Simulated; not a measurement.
CH4Si, SMILES C[SiH], the interaction energy of a dimer with the counterpoise correction

With the program through its Python package.

The cells in order, each with its output:

In [1]:
```python
import dft as az
```

In [2]:
```python
FIRST = [
    ("C", (-0.1429, -0.3847, -0.4389)),
    ("Si", (0.7686, 0.3435, 1.0629)),
    ("H", (-1.1999, -0.5169, -0.2179)),
    ("H", (0.2675, -1.3506, -0.7158)),
    ("H", (-0.0578, 0.2776, -1.298)),
    ("H", (0.3644, 1.6311, 1.6077)),
]
SECOND = [
    ("C", (-3.4732, -0.3321, -1.5159)),
    ("Si", (-4.6896, -1.2217, -0.356)),
    ("H", (-3.0334, -1.0344, -2.2209)),
    ("H", (-2.6679, 0.1336, -0.9567)),
    ("H", (-3.9822, 0.4433, -2.0847)),
    ("H", (-5.8382, -1.9268, -0.9052)),
]
```

In [3]:
```python
def energy(atoms, ghosts=()):
    molecule = az.Crystal.molecule()
    for symbol, xyz in atoms:
        molecule = molecule.atom(symbol, xyz)
    calc = (
        molecule.calculation()
        .basis(gaussian="def2-SVPD")
        .correlation("MP2")
    )
    deck = calc.input()
    if ghosts:
        deck = deck.set(az.key.basis.gaussian.ghost_atoms, [{"symbol": s, "position_ang": list(xyz)} for s, xyz in ghosts])
    return az.Session.from_dict(deck).plan().execute().report["free_energy_ev"]
```

In [4]:
```python
# monomers in their own basis and in the basis of the dimer
both = energy(FIRST + SECOND)
alone = energy(FIRST) + energy(SECOND)
ghosted = energy(FIRST, SECOND) + energy(SECOND, FIRST)
print(f"dimer {both:.6f} eV")
print(f"interaction, uncorrected   {23.060548 * (both - alone):8.3f} kcal/mol")
print(f"interaction, counterpoise  {23.060548 * (both - ghosted):8.3f} kcal/mol")
print(f"basis-set superposition    {23.060548 * (alone - ghosted):8.3f} kcal/mol")
```
```text
dimer -17914.353442 eV
interaction, uncorrected      0.041 kcal/mol
interaction, counterpoise     1.931 kcal/mol
basis-set superposition       1.889 kcal/mol
```

Uncorrected it is 0.041 kcal/mol, with the counterpoise correction 1.931 kcal/mol; the difference, 1.89 kcal/mol, is the superposition error. In this basis both values are repulsive.

Caveats:
- The settings weren't tested for convergence.
- The dimer is a generated trial pose of unrelaxed monomers, not a minimum, so the figure is no binding energy, and the basis set is small.
- Finished in 19 s on 1 thread of Intel(R) Xeon(R) Platinum 8259CL CPU @ 2.50GHz (Skylake/Cascade Lake) (shared host), peak memory 0.39 GiB.

(Lines on the test bed's own set-up are left out of the output.)
